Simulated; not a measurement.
# Mo2NO: the cost of one run

Computed with an electronic-structure code (DFT PBE+D3(BJ), scalar-relativistic, plane waves, PAW, unless a step's input says otherwise).

5 further runs of the same task are left out: 1 that didn't finish, 4 set aside as unsound or not needed.

## (1) The system as given

Symmetry: P-3m1, No. 164, trigonal system. Conventional cell: a = 2.772 Å, b = 2.772 Å, c = 30.000 Å, α = 90.00°, β = 90.00°, γ = 120.00°. Mo (site symmetry 3m) has 3 N at 2.13 Å in its first shell of neighbours. N (site symmetry -3m) has 6 Mo at 2.13 Å in its first shell of neighbours.

Structure file:

```
CELL_PARAMETERS angstrom
2.77167 0.00000 0.00000
-1.38584 2.40034 0.00000
0.00000 0.00000 30.00000
ATOMIC_POSITIONS crystal
Mo 0.33333 0.66667 0.54701
Mo 0.66667 0.33333 0.45299
N 0.00000 0.00000 0.50000
```

This sheet was relaxed beforehand with the same method; its gap on the mesh is none (metal).

## (3) The grid

Atoms count from 1 in the order of the input.

O is moved over the surface cell; relaxed at each place: the height of the adsorbate's atoms; substrate rigid; the origin of the map has the adsorbate above Mo1.

First coordinate, position of O4 along the first surface vector, from above Mo1: 6 values from 0.000 to 0.833, periodic. Second coordinate, position of O4 along the second surface vector, from above Mo1: 6 values from 0.000 to 0.833, periodic.

Relaxed at each point: the height of the adsorbate's atoms; substrate rigid. Points are written as (first, second).

The two vectors of the plane (Å): (2.772, 0.000, 0.000); (-1.386, 2.400, 0.000).

(The set-up runs are not shown.)

## (4) Point (0/6, 0/6) of the map's two axes

File input.yaml:

```yaml
crystal:
  lattice:
    - [2.7716718173, 0.0, 0.0]
    - [-1.3858359087, 2.4003382048, 0.0]
    - [0.0, 0.0, 18.320873558]
  atoms:
    - { symbol: Mo, position: [0.3333333333, 0.6666666667, 0.3723006731] }
    - { symbol: Mo, position: [0.6666666667, 0.3333333333, 0.2183302006] }
    - { symbol: "N", position: [0.0, 0.0, 0.2953154369] }
    - { symbol: O, position: [0.3333333333, 0.6666666667, 0.4923822835], spin: 2.0 }
basis:
  ecutwfc: 420
kpoints:
  mp_grid: { grid: [12, 12, 1] }
hamiltonian:
  xc: pbe
  pseudopotentials: { kind: paw, paw: { folder: soft_1 } }
  dispersion: d3bj
scf:
  occupations: { method: gaussian, width: 0.1 }
output:
  forces: true
  eigenvalues: true
  populations: true
magnetization:
  spin_polarized: true
relax:
  adjacent_minimum: "off"
  f_tol: 0.025
  max_steps: 16
  constraints: [{ sites: [0, 1, 2] }, { sites: [3], fix: xy }]
efield:
  axis: 3
  dipole_correction: true
  ramp_width: 0.04
```

Command:

```bash
dft run input.yaml --threads 1 --pin off --max-ram 3072MiB --backend cpu --events-out ev --progress --plain --runs-dir out
```

Q: Estimate wall time and peak memory on 1 thread of Arm Neoverse V2, shared host.

About 1.9 min, with a peak of 0.39 GiB.
